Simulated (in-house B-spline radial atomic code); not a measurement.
**Pb⁵⁺: a fraction of an electron removed from 5p**

How does the BLYP energy of Pb⁵⁺ change when part of an electron is removed from 5p?

Program: in-house B-spline radial atomic code version 1. Level of theory: scalar-relativistic (spin-free one-electron X2C) BLYP, spin-polarised, spherical fractional occupations, Fermi nucleus, basis-set limit. These are calculated values, not measurements, unless marked.

## 1. The atom as given

- element: lead (Z = 82)
- charge: +5
- electrons: 77
- configuration: [Xe] 4f14 5d9
- Hamiltonian: scalar-relativistic (X2C)
- nucleus: Fermi, rms radius 5.501 fm

The outer shells:

[Xe] 4f14 5d9
```
[Xe] core
4f [↑↓][↑↓][↑↓][↑↓][↑↓][↑↓][↑↓]
5d [↑↓][↑↓][↑↓][↑↓][↑ ]
```

Where spins are not typed, each open shell is filled with up spins first.

## 2. The start, at fraction 0

Settings, as recorded:

```ini
Z = 82
electrons = 77.0
configuration = [Xe] 4f14 5d9
hamiltonian = x2c
method = b88,lyp
spin_polarised = True
nucleus = fermi
rms_radius = 5.5012
mass_number = 208
atomic_mass = 207.976652005
speed_of_light = 137.035999084
```

From the run's result record (rounded, not every field):

```text
{
  "status": "converged",
  "scf [iteration, energy, orbital gradient]": [
    [1, -20876.4926484, 0.792],
    [2, -20879.8210066, 0.26],
    [3, -20881.2193956, 0.0571],
    [4, -20881.2912038, 0.0175],
    [5, -20881.2964473, 0.00795],
    [6, -20881.2978191, 0.00107],
    [7, -20881.2978303, 0.000631],
    [8, -20881.2978399, 1.62e-05],
    [9, -20881.2978399, 6.16e-07]
  ],
  "energy [hartree]": {"total": -20881.2978399, "kinetic": 24313.2523758, "nuclear": -52705.5949507, "coulomb": 7905.42049253, "xc": -394.375757526},
  "orbitals [hartree, bohr; first row names the columns]": [
    ["name", "occ", "eps", "<r>", "<r^2>", "<1/r>", "r_max"],
    ["1s up", 1.0, -3227.6043, 0.015186, 0.00032722, 113.53, 0.0088328],
    ["1s down", 1.0, -3227.6044, 0.015186, 0.00032722, 113.53, 0.0088328],
    ["2s up", 1.0, -579.01389, 0.066712, 0.0053368, 26.772, 0.056971],
    ["2s down", 1.0, -579.00976, 0.066712, 0.0053368, 26.772, 0.056971],
    ["2p up", 3.0, -499.66572, 0.060749, 0.0045315, 21.293, 0.046891],
    ["2p down", 3.0, -499.66234, 0.060748, 0.0045315, 21.293, 0.046891],
    ["3s up", 1.0, -140.6949, 0.17398, 0.034774, 9.5776, 0.16136],
    ["3s down", 1.0, -140.69325, 0.17398, 0.034774, 9.5776, 0.16136],
    ["3p up", 3.0, -117.80687, 0.17551, 0.035839, 8.1388, 0.16091],
    ["3p down", 3.0, -117.80505, 0.17551, 0.035839, 8.1388, 0.16091],
    ["3d up", 5.0, -93.262539, 0.15986, 0.029917, 7.4992, 0.13127],
    ["3d down", 5.0, -93.259501, 0.15986, 0.029917, 7.4992, 0.13128],
    ["4s up", 1.0, -33.548295, 0.38428, 0.16685, 4.0025, 0.36288],
    ["4s down", 1.0, -33.544294, 0.38429, 0.16686, 4.0023, 0.36289],
    ["4p up", 3.0, -25.99575, 0.40886, 0.19014, 3.4644, 0.38184],
    ["4p down", 3.0, -25.991997, 0.40886, 0.19013, 3.4643, 0.38186],
    ["4d up", 5.0, -16.933364, 0.43113, 0.21462, 3.0767, 0.38879],
    ["4d down", 5.0, -16.929042, 0.43109, 0.21457, 3.0768, 0.38881],
    ["5s up", 1.0, -7.4575012, 0.85156, 0.81209, 1.6471, 0.7894],
    ["5s down", 1.0, -7.43437, 0.8508, 0.81073, 1.6493, 0.78876],
    ["5p up", 3.0, -5.3353727, 0.96599, 1.0503, 1.3895, 0.87838],
    ["5p down", 3.0, -5.3081559, 0.96534, 1.0491, 1.3911, 0.87755],
    ["4f up", 7.0, -7.0765456, 0.45381, 0.24653, 2.6754, 0.34983],
    ["4f down", 7.0, -7.0710962, 0.45353, 0.24616, 2.6763, 0.34983],
    ["5d up", 5.0, -2.8722737, 1.2279, 1.7232, 1.0619, 1.0568],
    ["5d down", 4.0, -2.8433878, 1.2296, 1.7294, 1.0611, 1.0562]
  ],
  "sum_r [bohr^k]": {"-1": 669.5592, "1": 35.96625, "2": 31.14634}
}
```

Run time: 0.33 s. Hardware: 1 thread, shared host.

## 3. 0.09 electron removed from 5p

Settings: those of step 2 with these lines changed.

```diff
@@ -1,4 +1,4 @@
 Z = 82
-electrons = 77.0
-configuration = [Xe] 4f14 5d9
+electrons = 76.91
+configuration = [Kr] 4d10 4f14 5s2 5p5.91 5d9
 hamiltonian = x2c
```

Results of the run:

```text
{
  "status": "converged",
  "iterations": 9,
  "energy [hartree]": {"total": -20880.8172453, "kinetic": 24312.7135409, "nuclear": -52699.1434744, "coulomb": 7899.90639783, "xc": -394.293709682},
  "orbitals [hartree, bohr; first row names the columns]": [
    ["name", "occ", "eps", "<r>"],
    ["1s up", 1.0, -3227.6828, 0.015186],
    ["1s down", 1.0, -3227.6823, 0.015186],
    ["2s up", 1.0, -579.08933, 0.066712],
    ["2s down", 1.0, -579.08487, 0.066711],
    ["2p up", 3.0, -499.74148, 0.060749],
    ["2p down", 3.0, -499.73759, 0.060748],
    ["3s up", 1.0, -140.76913, 0.17398],
    ["3s down", 1.0, -140.76712, 0.17398],
    ["3p up", 3.0, -117.88115, 0.17551],
    ["3p down", 3.0, -117.87892, 0.17551],
    ["3d up", 5.0, -93.336792, 0.15986],
    ["3d down", 5.0, -93.333333, 0.15986],
    ["4s up", 1.0, -33.621925, 0.38428],
    ["4s down", 1.0, -33.617247, 0.38428],
    ["4p up", 3.0, -26.069298, 0.40885],
    ["4p down", 3.0, -26.064848, 0.40885],
    ["4d up", 5.0, -17.006791, 0.43111],
    ["4d down", 5.0, -17.001669, 0.43106],
    ["4f up", 7.0, -7.149724, 0.45374],
    ["4f down", 7.0, -7.1432578, 0.45342],
    ["5s up", 1.0, -7.5269594, 0.85111],
    ["5s down", 1.0, -7.5003373, 0.85036],
    ["5p up", 3.0, -5.4024041, 0.96499],
    ["5p down", 2.91, -5.3717666, 0.96445],
    ["5d up", 5.0, -2.9331777, 1.2239],
    ["5d down", 4.0, -2.901657, 1.2261]
  ],
  "sum_r [bohr^k]": {"-1": 669.4806, "1": 35.83713, "2": 30.93143},
  "energy_minus_base [hartree]": 0.480594548
}
```

Run time: 0.2 s. Hardware: 1 thread, shared host.

energy_minus_base is the energy less that of the reference run.

## 4. 0.15 electron removed from 5p

Settings: those of step 3 with these lines changed.

```diff
@@ -1,4 +1,4 @@
 Z = 82
-electrons = 76.91
-configuration = [Kr] 4d10 4f14 5s2 5p5.91 5d9
+electrons = 76.85
+configuration = [Kr] 4d10 4f14 5s2 5p5.85 5d9
 hamiltonian = x2c
```

Results of the run:

```text
{
  "status": "converged",
  "iterations": 9,
  "energy [hartree]": {"total": -20880.4936638, "kinetic": 24312.3509943, "nuclear": -52694.8265771, "coulomb": 7896.22079948, "xc": -394.238880468},
  "orbitals [hartree, bohr; first row names the columns]": [
    ["name", "occ", "eps", "<r>"],
    ["1s up", 1.0, -3227.7353, 0.015186],
    ["1s down", 1.0, -3227.7344, 0.015186],
    ["2s up", 1.0, -579.13981, 0.066712],
    ["2s down", 1.0, -579.13512, 0.066711],
    ["2p up", 3.0, -499.79217, 0.060749],
    ["2p down", 3.0, -499.78794, 0.060748],
    ["3s up", 1.0, -140.81879, 0.17398],
    ["3s down", 1.0, -140.81654, 0.17398],
    ["3p up", 3.0, -117.93085, 0.17551],
    ["3p down", 3.0, -117.92833, 0.17551],
    ["3d up", 5.0, -93.386472, 0.15986],
    ["3d down", 5.0, -93.38273, 0.15986],
    ["4s up", 1.0, -33.671182, 0.38427],
    ["4s down", 1.0, -33.66605, 0.38428],
    ["4p up", 3.0, -26.118499, 0.40885],
    ["4p down", 3.0, -26.113582, 0.40884],
    ["4d up", 5.0, -17.055911, 0.43111],
    ["4d down", 5.0, -17.050253, 0.43105],
    ["4f up", 7.0, -7.1986757, 0.45369],
    ["4f down", 7.0, -7.1915292, 0.45335],
    ["5s up", 1.0, -7.5734069, 0.85081],
    ["5s down", 1.0, -7.5444474, 0.85007],
    ["5p up", 3.0, -5.447228, 0.96433],
    ["5p down", 2.85, -5.4142989, 0.96386],
    ["5d up", 5.0, -2.973927, 1.2212],
    ["5d down", 4.0, -2.9406329, 1.2237]
  ],
  "sum_r [bohr^k]": {"-1": 669.428, "1": 35.75144, "2": 30.78957},
  "energy_minus_base [hartree]": 0.804176058
}
```

It took 0.2 s on 1 thread, shared host.

## 5. 0.32 electron removed from 5p

Settings: those of step 4 with these lines changed.

```diff
@@ -1,4 +1,4 @@
 Z = 82
-electrons = 76.85
-configuration = [Kr] 4d10 4f14 5s2 5p5.85 5d9
+electrons = 76.68
+configuration = [Kr] 4d10 4f14 5s2 5p5.68 5d9
 hamiltonian = x2c
```

Results of the run:

```text
{
  "status": "converged",
  "iterations": 9,
  "energy [hartree]": {"total": -20879.5629558, "kinetic": 24311.3092719, "nuclear": -52682.5269599, "coulomb": 7885.7377172, "xc": -394.082984931},
  "orbitals [hartree, bohr; first row names the columns]": [
    ["name", "occ", "eps", "<r>"],
    ["1s up", 1.0, -3227.8849, 0.015186],
    ["1s down", 1.0, -3227.8829, 0.015186],
    ["2s up", 1.0, -579.28364, 0.066711],
    ["2s down", 1.0, -579.27831, 0.066711],
    ["2p up", 3.0, -499.93659, 0.060748],
    ["2p down", 3.0, -499.93141, 0.060748],
    ["3s up", 1.0, -140.96027, 0.17398],
    ["3s down", 1.0, -140.95733, 0.17398],
    ["3p up", 3.0, -118.07242, 0.17551],
    ["3p down", 3.0, -118.0691, 0.17551],
    ["3d up", 5.0, -93.527993, 0.15986],
    ["3d down", 5.0, -93.523449, 0.15986],
    ["4s up", 1.0, -33.811469, 0.38427],
    ["4s down", 1.0, -33.805046, 0.38427],
    ["4p up", 3.0, -26.258624, 0.40884],
    ["4p down", 3.0, -26.252378, 0.40882],
    ["4d up", 5.0, -17.195801, 0.43108],
    ["4d down", 5.0, -17.188615, 0.431],
    ["4f up", 7.0, -7.338084, 0.45357],
    ["4f down", 7.0, -7.3289984, 0.45314],
    ["5s up", 1.0, -7.7056156, 0.84996],
    ["5s down", 1.0, -7.6699883, 0.84923],
    ["5p up", 3.0, -5.5748123, 0.96245],
    ["5p down", 2.68, -5.5353412, 0.96219],
    ["5d up", 5.0, -3.0900111, 1.2139],
    ["5d down", 4.0, -3.0516187, 1.2172]
  ],
  "sum_r [bohr^k]": {"-1": 669.2782, "1": 35.51029, "2": 30.39352},
  "energy_minus_base [hartree]": 1.73488414
}
```

Wall time 0.2 s (1 thread, shared host).

## 6. 0.39 electron removed from 5p

Settings: those of step 5 with these lines changed.

```diff
@@ -1,4 +1,4 @@
 Z = 82
-electrons = 76.68
-configuration = [Kr] 4d10 4f14 5s2 5p5.68 5d9
+electrons = 76.61
+configuration = [Kr] 4d10 4f14 5s2 5p5.61 5d9
 hamiltonian = x2c
```

Results of the run:

```text
{
  "status": "converged",
  "iterations": 9,
  "energy [hartree]": {"total": -20879.1737304, "kinetic": 24310.8740661, "nuclear": -52677.4332973, "coulomb": 7881.40406725, "xc": -394.018566487},
  "orbitals [hartree, bohr; first row names the columns]": [
    ["name", "occ", "eps", "<r>"],
    ["1s up", 1.0, -3227.9469, 0.015186],
    ["1s down", 1.0, -3227.9445, 0.015186],
    ["2s up", 1.0, -579.3432, 0.066711],
    ["2s down", 1.0, -579.33761, 0.066711],
    ["2p up", 3.0, -499.9964, 0.060748],
    ["2p down", 3.0, -499.99082, 0.060748],
    ["3s up", 1.0, -141.01885, 0.17398],
    ["3s down", 1.0, -141.01562, 0.17398],
    ["3p up", 3.0, -118.13103, 0.17551],
    ["3p down", 3.0, -118.12739, 0.17551],
    ["3d up", 5.0, -93.58659, 0.15986],
    ["3d down", 5.0, -93.581714, 0.15986],
    ["4s up", 1.0, -33.869543, 0.38426],
    ["4s down", 1.0, -33.862585, 0.38427],
    ["4p up", 3.0, -26.316629, 0.40883],
    ["4p down", 3.0, -26.309833, 0.40882],
    ["4d up", 5.0, -17.253708, 0.43107],
    ["4d down", 5.0, -17.245888, 0.43098],
    ["4f up", 7.0, -7.3957894, 0.45351],
    ["4f down", 7.0, -7.3859004, 0.45305],
    ["5s up", 1.0, -7.7603116, 0.84961],
    ["5s down", 1.0, -7.7219192, 0.84889],
    ["5p up", 3.0, -5.627594, 0.96168],
    ["5p down", 2.61, -5.5854075, 0.9615],
    ["5d up", 5.0, -3.1380764, 1.2109],
    ["5d down", 4.0, -3.097553, 1.2146]
  ],
  "sum_r [bohr^k]": {"-1": 669.2162, "1": 35.41168, "2": 30.2329},
  "energy_minus_base [hartree]": 2.12410946
}
```

It took 0.19 s on 1 thread, shared host.

(Part 1 of 2 ends here.)
